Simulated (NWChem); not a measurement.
**the pair SiCl2···CHN, step by step**

Wanted: the energy (singlet CHCl2NSi, M06-2X-D3(0)/def2-SVPD), then a single-point energy (singlet SiCl2, M06-2X-D3(0)/def2-SVPD), then a single-point energy (singlet CHN, M06-2X-D3(0)/def2-SVPD), then a single-point energy (singlet SiCl2, M06-2X-D3(0)/def2-SVPD), then a single-point energy (singlet CHN, M06-2X-D3(0)/def2-SVPD) of CHCl2NSi and its partners. 

The calculation is run with NWChem 7.3.0.

### Step 1. The structure to begin with

CHCl2NSi: 6 atoms, total charge 0, spin state singlet. The two molecules were placed rigidly side by side, at 1 times their contact distance; the pair isn't optimised.

Bond lengths: Cl1–Si2 2.077 Å, Si2–Cl3 2.077 Å, C4–N5 1.146 Å, C4–H6 1.069 Å. Angles: Cl1–Si2–Cl3 101.3°, N5–C4–H6 180.0°.

### Step 2. A single-point energy at M06-2X-D3(0)/def2-SVPD (run 1)

a.nw

```
start a
title "CHCl2NSi M06-2X"
memory 2200 mb
charge 0
geometry units angstrom noautosym nocenter noautoz
   Cl       0.293800       1.603800       0.338000
   Si      -0.770100      -0.010400      -0.422000
   Cl       0.476300      -1.593400       0.084000
   C       -1.337680      -3.238860       2.575530
   N       -0.280000      -3.665220       2.685080
   H       -2.324070      -2.840770       2.472620
end
basis spherical bse
   * library def2-SVPD
end
dft
   xc m06-2x
   disp vdw 3
   grid fine
   convergence energy 1e-08
   iterations 100
   mulliken
   print low
end
task dft energy
```

Started as:

```sh
$ nwchem a.nw > a.out
```

Standard output:

```text
[...]
 d= 0,ls=0.0,diis     1  -1302.7573994753 -1.58D+03  1.36D-02  7.43D-01     3.1
[...]
 d= 0,ls=0.0,diis    10  -1302.8715569557 -5.96D-09  8.56D-07  1.44D-08    27.8
         Total DFT energy =    -1302.871556955718
      One electron energy =    -2342.115529373277
           Coulomb energy =      855.395262463637
    Exchange-Corr. energy =      -89.908313538797
 Nuclear repulsion energy =      273.757114203733
    Dispersion correction =       -0.000090711014
[...]
      Total Density - Mulliken Population Analysis
     ---------------------------------------------
    Atom       Charge   Shell Charges
 -----------   ------   -------------------------------------------------------
    1 Cl  17    17.40   2.00  1.99  1.25  0.70  0.01  5.94  2.14  3.16  0.19  0.02  0.03
    2 Si  14    13.20   2.00  1.99  1.41  0.25  0.10  5.93  0.83  0.50  0.19  0.01
    3 Cl  17    17.41   2.00  1.99  1.26  0.70  0.01  5.94  2.13  3.15  0.19  0.02  0.03
    4 C    6     5.76   1.99  0.95  0.15 -0.04  2.03  0.64  0.03  0.01
    5 N    7     7.04   1.99  1.11  0.54  0.15  2.21  0.97  0.03  0.04
    6 H    1     1.18   0.72  0.36  0.03  0.07
[...]
```

It took 29 s on 1 thread of Intel Xeon Platinum 8488C (Sapphire Rapids), shared host; peak memory 0.12 GiB.

### Step 3. SiCl2: a single-point energy at M06-2X-D3(0)/def2-SVPD (run 2)

cl2si.nw

```
start cl2si
title "Cl2Si"
memory 2200 mb

geometry units au noautosym nocenter noautoz
Cl     0.55520154     3.03074276     0.63872743
Si    -1.45527809    -0.01965315    -0.79746442
Cl     0.90007655    -3.01108961     0.15873699
end

basis spherical bse
Cl library def2-SVPD
Si library def2-SVPD
end

dft
xc m06-2x
disp vdw 3
grid fine
convergence energy 1e-08
maxiter 100
mulliken
print low
end

task dft energy
```

Started as:

```sh
$ nwchem cl2si.nw > cl2si.out
```

Standard output:

```text
[...]
 d= 0,ls=0.0,diis     1  -1209.5087202819 -1.38D+03  1.29D-02  2.88D-01     1.1
[...]
 d= 0,ls=0.0,diis     8  -1209.5545570938 -4.41D-09  1.36D-06  5.36D-09     7.3
         Total DFT energy =    -1209.554557093773
      One electron energy =    -2007.554602109414
           Coulomb energy =      706.505177069407
    Exchange-Corr. energy =      -77.367137818409
 Nuclear repulsion energy =      168.862006363830
    Dispersion correction =       -0.000000599186
[...]
      Total Density - Mulliken Population Analysis
     ---------------------------------------------
    Atom       Charge   Shell Charges
 -----------   ------   -------------------------------------------------------
    1 Cl  17    17.40   2.00  1.99  1.25  0.70  0.01  5.94  2.14  3.16  0.18  0.02  0.03
    2 Si  14    13.20   2.00  1.99  1.41  0.27  0.08  5.93  0.83  0.49  0.19  0.00
    3 Cl  17    17.40   2.00  1.99  1.25  0.70  0.01  5.94  2.14  3.16  0.18  0.02  0.03
[...]
```

Run time: 7.8 s. Hardware: 1 thread of Intel Xeon Platinum 8488C (Sapphire Rapids), shared host; peak memory 0.12 GiB.

### Step 4. CHN: the energy at M06-2X-D3(0)/def2-SVPD (run 3)

chn.nw

```
start chn
title "CHN M06-2X"
memory stack 880 mb heap 220 mb global 1100 mb

geometry units angstrom noautosym nocenter noautoz
   C    -1.337680   -3.238860    2.575530
   N    -0.280000   -3.665220    2.685080
   H    -2.324070   -2.840770    2.472620
end

basis spherical bse
   * library def2-SVPD
end

dft
   xc m06-2x
   disp vdw 3
   grid fine
   convergence energy 1e-08
   maxiter 100
   mulliken
   print low
end

task dft energy
```

Started as:

```sh
$ nwchem chn.nw > chn.out
```

Standard output:

```text
[...]
 d= 0,ls=0.0,diis     1    -93.2549494938 -1.17D+02  2.72D-02  4.13D-01     0.3
[...]
 d= 0,ls=0.0,diis     8    -93.3170844423 -6.90D-10  8.03D-07  1.54D-09     1.8
         Total DFT energy =      -93.317084442262
      One electron energy =     -172.865171292563
           Coulomb energy =       68.045192910597
    Exchange-Corr. energy =      -12.541231799050
 Nuclear repulsion energy =       24.044125857632
    Dispersion correction =       -0.000000118879
[...]
      Total Density - Mulliken Population Analysis
     ---------------------------------------------
    Atom       Charge   Shell Charges
 -----------   ------   -------------------------------------------------------
    1 C    6     5.80   1.99  0.95  0.17 -0.03  2.03  0.63  0.03  0.03
    2 N    7     7.02   1.99  1.10  0.55  0.15  2.21  0.94  0.03  0.03
    3 H    1     1.18   0.72  0.34  0.03  0.09
[...]
```

It took 2.3 s on 1 thread of Intel Xeon Platinum 8488C (Sapphire Rapids), shared host; peak memory 0.11 GiB.

### Step 5. SiCl2 among ghost functions: a single-point energy at M06-2X-D3(0)/def2-SVPD (with ghost functions) (run 4)

mymol.nw

```
start mymol
memory stack 880 mb heap 220 mb global 1100 mb

geometry noautosym nocenter noautoz
  Cl     0.293800     1.603800     0.338000
  Si    -0.770100    -0.010400    -0.422000
  Cl     0.476300    -1.593400     0.084000
  bqC     -1.337680    -3.238860     2.575530
  bqN     -0.280000    -3.665220     2.685080
  bqH     -2.324070    -2.840770     2.472620
end

basis spherical bse
  Cl library def2-SVPD
  Si library def2-SVPD
  bqC library C def2-SVPD
  bqN library N def2-SVPD
  bqH library H def2-SVPD
end

dft
  xc m06-2x
  mult 1
  disp vdw 3
  grid fine
  convergence energy 1e-08
  maxiter 100
  mulliken
  print low
end

task dft energy
```

Started as:

```sh
$ nwchem mymol.nw > mymol.out
```

Standard output:

```text
[...]
 d= 0,ls=0.0,diis     1  -1209.5091889177 -1.38D+03  8.18D-03  2.89D-01     3.0
[...]
 d= 0,ls=0.0,diis     8  -1209.5550150282 -6.78D-09  8.62D-07  5.61D-09    22.1
         Total DFT energy =    -1209.555015028214
      One electron energy =    -2007.553079004346
           Coulomb energy =      706.502418535025
    Exchange-Corr. energy =      -77.366372535290
 Nuclear repulsion energy =      168.862018575582
    Dispersion correction =       -0.000000599186
[...]
      Total Density - Mulliken Population Analysis
     ---------------------------------------------
    Atom       Charge   Shell Charges
 -----------   ------   -------------------------------------------------------
    1 Cl  17    17.41   2.00  1.99  1.25  0.70  0.01  5.94  2.14  3.16  0.19  0.02  0.03
    2 Si  14    13.18   2.00  1.99  1.41  0.25  0.09  5.93  0.83  0.49  0.19  0.00
    3 Cl  17    17.41   2.00  1.99  1.25  0.70  0.01  5.94  2.13  3.16  0.18  0.02  0.03
    4 X    0     0.00   0.00 -0.00  0.00  0.00 -0.00  0.00  0.00 -0.00
    5 X    0     0.00   0.00 -0.00  0.00  0.00 -0.00  0.00  0.00  0.00
    6 X    0    -0.00  -0.00 -0.00 -0.00 -0.00
[...]
```

It took 23 s on 1 thread of Intel Xeon Platinum 8488C (Sapphire Rapids), shared host; peak memory 0.12 GiB.

### Step 6. CHN among ghost functions: the energy at M06-2X-D3(0)/def2-SVPD (with ghost functions) (run 5)

nw.nw

```
start nw
title "CHN M06-2X"
memory stack 880 mb heap 220 mb global 1100 mb

geometry units angstroms noautosym nocenter noautoz
 C     -1.337680    -3.238860     2.575530
 N     -0.280000    -3.665220     2.685080
 H     -2.324070    -2.840770     2.472620
 bqCl     0.293800     1.603800     0.338000
 bqSi    -0.770100    -0.010400    -0.422000
 bqCl     0.476300    -1.593400     0.084000
end

basis spherical bse
 C library def2-SVPD
 N library def2-SVPD
 H library def2-SVPD
 bqCl library Cl def2-SVPD
 bqSi library Si def2-SVPD
end

dft
 xc m06-2x
 disp vdw 3
 grid fine
 convergence energy 1e-08
 iterations 100
 mulliken
 noprint "final vectors analysis"
end

task dft energy
```

Started as:

```sh
$ nwchem nw.nw > nw.out
```

Standard output:

```text
[...]
          Wavefunction type:  closed shell.
          No. of atoms     :     6
          No. of electrons :    14
[...]
          Charge           :     0
          Spin multiplicity:     1
[...]
          AO basis - number of functions:   126
[...]
              XC Information
              --------------
                       M06-2X Method XC Functional
                     Hartree-Fock (Exact) Exchange  0.540
                        M06-2X Exchange Functional  1.000
                      M06-2X Correlation Potential  1.000
[...]
 d= 0,ls=0.0,diis     1    -93.2554046014 -1.17D+02  1.04D-02  4.13D-01     2.5
[...]
 d= 0,ls=0.0,diis     8    -93.3175584653 -8.59D-10  3.98D-07  3.40D-09    19.3
         Total DFT energy =      -93.317558465310
      One electron energy =     -172.854643168111
           Coulomb energy =       68.032813492972
    Exchange-Corr. energy =      -12.539854528925
 Nuclear repulsion energy =       24.044125857632
    Dispersion correction =       -0.000000118879
[...]
      Total Density - Mulliken Population Analysis
     ---------------------------------------------
    Atom       Charge   Shell Charges
 -----------   ------   -------------------------------------------------------
    1 C    6     5.76   1.99  0.95  0.15 -0.04  2.03  0.63  0.03  0.01
    2 N    7     7.05   1.99  1.11  0.55  0.15  2.21  0.97  0.03  0.04
    3 H    1     1.17   0.72  0.35  0.03  0.06
    4 X    0    -0.00   0.00 -0.00 -0.00  0.00 -0.00 -0.00 -0.00  0.00 -0.00 -0.00 -0.00
    5 X    0     0.00  -0.00 -0.00  0.00 -0.00  0.00 -0.00 -0.00 -0.00  0.00  0.00
    6 X    0     0.02  -0.00 -0.00  0.00 -0.00  0.01 -0.00  0.00 -0.00  0.02  0.00  0.00
[...]
```

Run time: 20 s. Hardware: 1 thread of Intel Xeon Platinum 8488C (Sapphire Rapids), shared host; peak memory 0.12 GiB.

### Step 7. What came out

```
                                                                                                                quantity           value
                                                                             run 1, M06-2X-D3(0)/def2-SVPD: total energy  -1302.87156 Eh
                                                                        run 1, M06-2X-D3(0)/def2-SVPD: dispersion energy    -0.24 kJ/mol
                                                                                                     SiCl2: total energy  -1209.55456 Eh
                                                                                                SiCl2: dispersion energy     0.00 kJ/mol
                                                                                                       CHN: total energy    -93.31708 Eh
                                                                                                  CHN: dispersion energy     0.00 kJ/mol
                                                                               SiCl2 among ghost functions: total energy  -1209.55502 Eh
                                                                          SiCl2 among ghost functions: dispersion energy     0.00 kJ/mol
                                                                                 CHN among ghost functions: total energy    -93.31756 Eh
                                                                                CHN among ghost functions: dipole moment          3.05 D
                                                                            CHN among ghost functions: dispersion energy     0.00 kJ/mol
              interaction energy of the rigid parts SiCl2 and CHN (parts in their own basis; closest atoms 3.41 Å apart)        0.002 eV
interaction energy of the rigid parts SiCl2 and CHN (parts in the whole basis, counterpoise; closest atoms 3.41 Å apart)        0.028 eV
```

The interaction energy of the rigid parts SiCl2 and CHN (parts in their own basis; closest atoms 3.41 Å apart) is 0.00 eV (0.2 kJ/mol). Without counterpoise this holds the superposition error of the basis. The interaction energy of the rigid parts SiCl2 and CHN (parts in the whole basis, counterpoise; closest atoms 3.41 Å apart) is 0.03 eV (2.7 kJ/mol): the parts repel at this shape. The basis-set superposition error is 2.4 kJ/mol. Mulliken charges (SiCl2) run from -0.40 on Cl1 to +0.80 on Si2; in a basis this large or diffuse they mean little.
